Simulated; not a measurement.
# HgS: how the settings move a single-point run

Aim: see which settings change the result for HgS, by how much, and at what cost.

Program: an electronic-structure code. Level of theory: reference: DFT, r2SCAN, plane waves, PAW. These are calculated values, not measurements.

1 further run of the same task is left out (it didn't finish).

## 1. Starting point

The structure is cubic, space group F-43m (No. 216). The conventional cell has a = 5.930 Å, b = 5.930 Å, c = 5.930 Å, α = 90.00°, β = 90.00°, γ = 90.00°. Hg (site symmetry -43m) is surrounded by 4 S at 2.57 Å. S (site symmetry -43m) has 4 Hg at 2.57 Å as nearest neighbours.

Coordinates:

```cif
data_structure
_symmetry_space_group_name_H-M 'P 1'
_symmetry_Int_Tables_number 1
_cell_length_a 4.1934
_cell_length_b 4.1934
_cell_length_c 4.1934
_cell_angle_alpha 60.000
_cell_angle_beta 60.000
_cell_angle_gamma 60.000
_cell_volume 52.14
loop_
_atom_site_label
_atom_site_type_symbol
_atom_site_fract_x
_atom_site_fract_y
_atom_site_fract_z
_atom_site_occupancy
Hg1 Hg 0.00000 0.00000 0.00000 1
S1 S 0.25000 0.25000 0.25000 1
```

## 2. Baseline

Contents of input.yaml:

```yaml
crystal:
  lattice:
    - [0.0, 2.9651863031, 2.9651863031]
    - [2.9651863031, 0.0, 2.9651863031]
    - [2.9651863031, 2.9651863031, 0.0]
  atoms:
    - { symbol: Hg, position: [0.0, 0.0, 0.0] }
    - { symbol: S, position: [0.25, 0.25, 0.25] }
kpoints:
  mp_grid: { grid: [6, 6, 6] }
hamiltonian:
  xc: r2scan
scf:
  occupations: { method: fermi_dirac, width: 0.02 }
  n_extra_bands: 4
output:
  forces: true
  stress: true
  eigenvalues: true
```

Started as:

```
$ dft run input.yaml --threads 4 --pin off --max-ram 3686MiB --backend cpu --events-out ev --progress --plain --runs-dir out
```

What it wrote, cut to the lines that bear on the results:

```text
Warning: RAYON_NUM_THREADS=4 ignored (pool sized by the plan → 4); use --threads N
scf.n_extra_bands = 4 over 13 filled bands (N_el = 26.0): the run solves 17 bands
[...]
Pseudopotentials: kind: paw
Pseudopotential: Hg, paw, valence charge 20, recommended cutoff 500 eV (meta_gga), Hg.paw
Pseudopotential: S, paw, valence charge 6, recommended cutoff 500 eV (meta_gga), S.paw
Functional definition: r2SCAN
[...]
Crystal: 2 atoms, lattice volume = 52.142 Å³
Basis set: ecut = 500 eV, 1363 PW (Γ), exchange–correlation on 128×128×128 points (64 copies of the dense FFT grid, shifted against one another)
Bands: 17, of which v1, the nominal top of the filled ones, is band 13 counted from 1 (12 counted from 0)
Symmetry: 24 space group operations
Space group: F-43m (ITA 216), of the structure as read, at distance tolerance 3.7e-5 Å
k-points: 16 of 216 (time reversal used)
[...]
SCF iter   1: F=—  HF=-14734.048929 eV  |F-HF|=—  |Δ(HF+E_count)|=         —  Δρ=7.53e-3  dr2=2.29e-2  dr2_τ=2.46e-2  ethr=1.77e-3  ⟨swp⟩=6.2  Hψ=1459  notcnv=0
[...]
SCF iter   6: F=-14734.050904 eV  HF=-14734.050904 eV  |F-HF|=1.28e-8  |Δ(HF+E_count)|=   5.21e-7  Δρ=8.44e-6  dr2=1.68e-8  dr2_τ=6.32e-9  ethr=3.85e-10  ⟨swp⟩=6.3  Hψ=1240  notcnv=0
[...]
SCF converged after 6 iterations
Free energy (F): -14734.050904 eV
[...]
E sigma→0 (E₀):  -14734.050727 eV
Entropy (-TS):   -0.000354 eV (-0.177 meV/atom)
Fermi energy:    7.443929 eV
[...]
--- Forces (eV/Å), atoms counted from 1 ---
  atom   1  Hg     0.00000000     0.00000000    -0.00000000
  atom   2  S     -0.00000000    -0.00000000    -0.00000000
[...]
--- Stress (GPa, compression-positive) ---
       -0.021140      -0.000000       0.000000
       -0.000000      -0.021140       0.000000
       -0.000000       0.000000      -0.021140
  P = ⅓ Tr σ = -0.0211 GPa (-0.211 kbar)
--- Band table (eV; the first three rows and the last of 16) ---
  k-point 0: bands = ["-108.9535", "-56.8186", "-56.8186", "-56.8186", "-6.0990", "0.2971", "0.2971", "0.2971", "1.1730", "1.1730", "7.2163", "7.4301", "7.4301", "7.4301", "13.9323", "13.9323", "13.9323"]
[...]
```

Run time: 2.2 s. Hardware: 4 threads of Arm Neoverse N1, shared host; peak memory 0.45 GiB.

## 3. The same system, input altered

Changes to input.yaml since step 2:

```diff
@@ -15,2 +15,3 @@
   n_extra_bands: 4
+  max_iter: 53
 output:
@@ -19 +20,4 @@
   eigenvalues: true
+magnetization:
+  spin_polarized: true
+  initial_magnetization: 0.5
```

Started as:

```
$ dft run input.yaml --threads 4 --pin off --max-ram 3686MiB --backend cpu --events-out ev --progress --plain --runs-dir out
```

What it wrote, cut to the lines that bear on the results:

```text
Warning: the band count 17 (scf.n_extra_bands) hosts the net moment |M| = 0.5000 μB (N_el = 26) but caps the reachable moment at 2·n_bands − N_el = 8.0000 μB, below the 18 bands that the automatic rule leaves for it — a moment growing past the seed, or the majority channel's smearing [...]
Warning: RAYON_NUM_THREADS=4 ignored (pool sized by the plan → 4); use --threads N
scf.n_extra_bands = 4 over 13 filled bands (N_el = 26.0): the run solves 17 bands
[...]
[... 4 set-up lines as earlier in the session ...]
[...]
Crystal: 2 atoms, lattice volume = 52.142 Å³
Basis set: ecut = 500 eV, 1363 PW (Γ), exchange–correlation on 128×128×128 points (64 copies of the dense FFT grid, shifted against one another)
Bands: 17, of which v1, the nominal top of the filled ones, is band 13 counted from 1 (12 counted from 0)
[... 2 set-up lines as earlier in the session ...]
[...]
WARN: the starting moments were not kept: the SCF closed with an absolute magnetisation of 1.3e-6 μB, where they sum to 0.5 μB in size (2 sites). That is at most 0.1 of that sum. Measured as dr2_m measures the in/out step, that magnetisation stands 4.3e-13 eV from none, at or under the [...]
this state was not tested for a lower state beside it, because the mixer in use, unlike msr1, does not test its closes by its own steps (another_mixer; see scf.mixing.algorithm and scf.lower_state_search)
SCF converged after 17 iterations
Magnetization: 0.0000 μB (13.0000 up, 13.0000 down)
Absolute magnetization: 0.0000 μB (∫|ρ↑−ρ↓|, with the PAW one-centre terms)
Spin contamination: 0.0000 ħ² per cell (⟨S²⟩ above its minimum at these occupations)
Per-site moments (μB) at R_I (Å): [(9.618163480628212e-8, 1.0592697494932841), (1.721275053458279e-7, 1.0592697494932841)]
Free energy (F): -14734.050904 eV
[...]
E sigma→0 (E₀):  -14734.050727 eV
Entropy (-TS):   -0.000354 eV (-0.177 meV/atom)
Fermi energy:    7.443936 eV
[...]
--- Forces (eV/Å), atoms counted from 1 ---
  atom   1  Hg     0.00000000     0.00000000     0.00000000
  atom   2  S     -0.00000000    -0.00000000     0.00000000
[...]
--- Stress (GPa, compression-positive) ---
       -0.021344      -0.000000      -0.000000
        0.000000      -0.021344       0.000000
       -0.000000       0.000000      -0.021344
  P = ⅓ Tr σ = -0.0213 GPa (-0.213 kbar)
--- Band table (eV; the first three rows and the last of 32) ---
  k-point 0 ↑: bands = ["-108.9533", "-56.8185", "-56.8185", "-56.8185", "-6.0989", "0.2972", "0.2972", "0.2972", "1.1730", "1.1730", "7.2163", "7.4301", "7.4301", "7.4301", "13.9324", "13.9324", "13.9324"]
[...]
```

It took 8.8 s on 4 threads of Arm Neoverse N1, shared host; peak memory 0.47 GiB.

## 4. Can this result be trusted?

The run converged and reported no error, with warnings (moment headroom below auto, seeded moment not kept, stability check not made). Its log warns: «the band count 17 (scf.n_extra_bands) hosts the net moment |M| = 0.5000 μB (N_el = 26) but caps the reachable moment at 2·n_bands − N_el = 8.0000 μB ...»

In the input, magnetization.spin_polarized is true; magnetization.initial_magnetization is 0.5. The moment was given up during the SCF, as the warning says. The run ends with a total moment of 0.00 μB.

The way back: delete magnetization.spin_polarized and magnetization.initial_magnetization (the default then holds).

With the changed spin polarisation the energy stays within 0.5 meV/atom: no moment survives, so both runs end on the same non-magnetic state.

## 5. The same system, input altered

Changes to input.yaml since step 2:

```diff
@@ -15,2 +15,4 @@
   n_extra_bands: 4
+  convergence: { dr2_threshold: 0.0001 }
+  max_iter: 94
 output:
```

Started as:

```
$ dft run input.yaml --threads 4 --pin off --max-ram 3686MiB --backend cpu --events-out ev --progress --plain --runs-dir out
```

What it wrote, cut to the lines that bear on the results:

```text
Warning: scf.convergence.dr2_threshold = 1e-4 eV is looser than this run's default, which is 1e-7 eV or tighter. The error in the forces grows as the threshold's square root, so leave the key out unless less accurate forces are enough
Warning: output.stress: scf.convergence.dr2_threshold = 1e-4 eV is looser than the 2e-10 eV advised for a printed stress (1e-10 eV for each atom of the cell: 2). What an SCF threshold leaves in a stress goes as its square root, and in the free energy as the threshold itself, and one [...]
Warning: RAYON_NUM_THREADS=4 ignored (pool sized by the plan → 4); use --threads N
scf.n_extra_bands = 4 over 13 filled bands (N_el = 26.0): the run solves 17 bands
[...]
[... 4 set-up lines as earlier in the session ...]
[...]
Crystal: 2 atoms, lattice volume = 52.142 Å³
Basis set: ecut = 500 eV, 1363 PW (Γ), exchange–correlation on 128×128×128 points (64 copies of the dense FFT grid, shifted against one another)
[...]
[... 2 set-up lines as earlier in the session ...]
k-points: 16 of 216 (time reversal used)
[...]
SCF iter   1: F=—  HF=-14734.048929 eV  |F-HF|=—  |Δ(HF+E_count)|=         —  Δρ=7.53e-3  dr2=2.29e-2  dr2_τ=2.46e-2  ethr=1.77e-3  ⟨swp⟩=6.2  Hψ=1459  notcnv=0
[...]
SCF iter   6: F=-14734.050904 eV  HF=-14734.050904 eV  |F-HF|=1.29e-8  |Δ(HF+E_count)|=   5.16e-7  Δρ=8.43e-6  dr2=1.67e-8  dr2_τ=6.31e-9  ethr=1.20e-9  ⟨swp⟩=1.0  Hψ=817  notcnv=0
[...]
SCF converged after 6 iterations
Free energy (F): -14734.050904 eV
[...]
E sigma→0 (E₀):  -14734.050727 eV
Entropy (-TS):   -0.000354 eV (-0.177 meV/atom)
Fermi energy:    7.443929 eV
[...]
--- Forces (eV/Å), atoms counted from 1 ---
  atom   1  Hg     0.00000000     0.00000000     0.00000000
  atom   2  S     -0.00000000     0.00000000     0.00000000
[...]
--- Stress (GPa, compression-positive) ---
       -0.021146      -0.000000      -0.000000
        0.000000      -0.021146       0.000000
       -0.000000       0.000000      -0.021146
  P = ⅓ Tr σ = -0.0211 GPa (-0.211 kbar)
--- Band table (eV; the first three rows and the last of 16) ---
  k-point 0: bands = ["-108.9535", "-56.8186", "-56.8186", "-56.8186", "-6.0990", "0.2971", "0.2971", "0.2971", "1.1730", "1.1730", "7.2163", "7.4301", "7.4301", "7.4301", "13.9323", "13.9323", "13.9323"]
[...]
```

It took 2.2 s on 4 threads of Arm Neoverse N1, shared host; peak memory 0.45 GiB.

## 6. Checking the result

This run ends as converged, with warnings (force scf threshold loose, stress scf threshold loose). Its log warns: «scf.convergence.dr2_threshold = 1e-4 eV is looser than this run's default, which is 1e-7 eV or tighter. The error in the forces grows as the threshold's square root ...»

The threshold asked is loose, but the program put off the close and ended at dr2 = 1.7e-8, so little accuracy was lost here.

The way back: delete scf.convergence.dr2_threshold (the default then holds).

Energy and cycle count are those of the reference, so the change (convergence setting) left the result and the number of cycles as they were.

## 7. A run with other settings

Changes to input.yaml since step 2:

```diff
@@ -15,2 +15,3 @@
   n_extra_bands: 4
+  max_iter: 50
 output:
@@ -19 +20,4 @@
   eigenvalues: true
+magnetization:
+  spin_polarized: true
+  initial_magnetization: 6.0
```

Started as:

```
$ dft run input.yaml --threads 4 --pin off --max-ram 3686MiB --backend cpu --events-out ev --progress --plain --runs-dir out
```

What it wrote, cut to the lines that bear on the results:

```text
Warning: the band count 17 (scf.n_extra_bands) hosts the net moment |M| = 6.0000 μB (N_el = 26) but caps the reachable moment at 2·n_bands − N_el = 8.0000 μB, below the 20 bands that the automatic rule leaves for it — a moment growing past the seed, or the majority channel's smearing [...]
Warning: RAYON_NUM_THREADS=4 ignored (pool sized by the plan → 4); use --threads N
scf.n_extra_bands = 4 over 13 filled bands (N_el = 26.0): the run solves 17 bands
[...]
[... 4 set-up lines as earlier in the session ...]
[...]
Crystal: 2 atoms, lattice volume = 52.142 Å³
Basis set: ecut = 500 eV, 1363 PW (Γ), exchange–correlation on 128×128×128 points (64 copies of the dense FFT grid, shifted against one another)
Bands: 17, of which v1, the nominal top of the filled ones, is band 13 counted from 1 (12 counted from 0)
[... 2 set-up lines as earlier in the session ...]
[...]
WARN: the starting moments were not kept: the SCF closed with an absolute magnetisation of 2.3e-6 μB, where they sum to 6 μB in size (2 sites). That is at most 0.1 of that sum. Measured as dr2_m measures the in/out step, that magnetisation stands 1.2e-12 eV from none, at or under the [...]
this state was not tested for a lower state beside it, because the mixer in use, unlike msr1, does not test its closes by its own steps (another_mixer; see scf.mixing.algorithm and scf.lower_state_search)
SCF converged after 17 iterations
Magnetization: 0.0000 μB (13.0000 up, 13.0000 down)
Absolute magnetization: 0.0000 μB (∫|ρ↑−ρ↓|, with the PAW one-centre terms)
Spin contamination: 0.0000 ħ² per cell (⟨S²⟩ above its minimum at these occupations)
Per-site moments (μB) at R_I (Å): [(5.6014894962663494e-8, 1.0592697494932841), (6.08851895551318e-7, 1.0592697494932841)]
Free energy (F): -14734.050904 eV
[...]
E sigma→0 (E₀):  -14734.050727 eV
Entropy (-TS):   -0.000354 eV (-0.177 meV/atom)
Fermi energy:    7.443935 eV
[...]
--- Forces (eV/Å), atoms counted from 1 ---
  atom   1  Hg     0.00000000    -0.00000000    -0.00000000
  atom   2  S     -0.00000000     0.00000000    -0.00000000
[...]
--- Stress (GPa, compression-positive) ---
       -0.021343       0.000000      -0.000000
        0.000000      -0.021343       0.000000
       -0.000000       0.000000      -0.021343
  P = ⅓ Tr σ = -0.0213 GPa (-0.213 kbar)
--- Band table (eV; the first three rows and the last of 32) ---
  k-point 0 ↑: bands = ["-108.9534", "-56.8185", "-56.8185", "-56.8185", "-6.0989", "0.2972", "0.2972", "0.2972", "1.1730", "1.1730", "7.2163", "7.4301", "7.4301", "7.4301", "13.9324", "13.9324", "13.9324"]
[...]
```

It took 9.3 s on 4 threads of Arm Neoverse N1, shared host; peak memory 0.47 GiB.

## 8. A look at that input

The program finished normally, with warnings (moment headroom below auto, seeded moment not kept, stability check not made). Its log warns: «the band count 17 (scf.n_extra_bands) hosts the net moment |M| = 6.0000 μB (N_el = 26) but caps the reachable moment at 2·n_bands − N_el = 8.0000 μB ...»

The suspect setting: magnetization.spin_polarized is true; magnetization.initial_magnetization is 6.0. The moment was given up during the SCF, as the warning says. The run ends with a total moment of 0.00 μB.

To undo it: delete magnetization.spin_polarized and magnetization.initial_magnetization (the default then holds).

With the changed spin polarisation the energy stays within 0.5 meV/atom: no moment survives, so both runs end on the same non-magnetic state.

(Part 1 of 2 ends here.)
